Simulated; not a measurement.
# FeRu: the cost of one run

Computed with an electronic-structure code (DFT PBE, scalar-relativistic, plane waves, PAW, unless a step's input says otherwise).

1 further run of the same task is left out (it didn't finish).

### Step 1. The system as given

The structure is hexagonal, space group P-6m2 (No. 187). The conventional cell has a = 2.643 Å, b = 2.643 Å, c = 4.070 Å, α = 90.00°, β = 90.00°, γ = 120.00°. Around Fe (site symmetry -6m2) lie 6 Ru at 2.54 Å and 6 Fe at 2.64 Å. Ru (site symmetry -6m2) has 6 Fe at 2.54 Å and 6 Ru at 2.64 Å as nearest neighbours.

Structure file:

```xyz
2
Lattice="2.6428 0.0000 0.0000 -1.3214 2.2887 0.0000 0.0000 0.0000 4.0702" Properties=species:S:1:pos:R:3 pbc="T T T"
Fe    0.0000    0.0000    2.0351
Ru    1.3214    0.7629    0.0000
```

The start is a polymorph listed in a database, not an invented cell.

### Step 2. Probe: one point on a coarse mesh

File input.yaml:

```yaml
crystal:
  lattice:
    - [2.64280152, 0.0, 0.0]
    - [-1.32140076, 2.28873325, 0.0]
    - [0.0, 0.0, 4.07022715]
  atoms:
    - { symbol: Fe, position: [0.0, 0.0, 0.5], spin: 4.0 }
    - { symbol: Ru, position: [0.66666667, 0.33333333, 0.0] }
basis:
  ecutwfc: 420
kpoints:
  mp_grid: { grid: [6, 6, 4] }
hamiltonian:
  xc: pbe
scf:
  occupations: { method: gaussian, width: 0.1 }
  lower_state_search: "off"
output:
  forces: true
  stress: true
  eigenvalues: true
  populations: true
magnetization:
  spin_polarized: true
```

Started as:

```
$ dft run input.yaml --threads 1 --pin off --max-ram 2560MiB --backend cpu --events-out ev --progress --plain --runs-dir out
```

Q: Estimate wall time and peak memory on 1 thread of Arm Neoverse V2, shared host.

About 5.2 s, with a peak of 0.29 GiB.
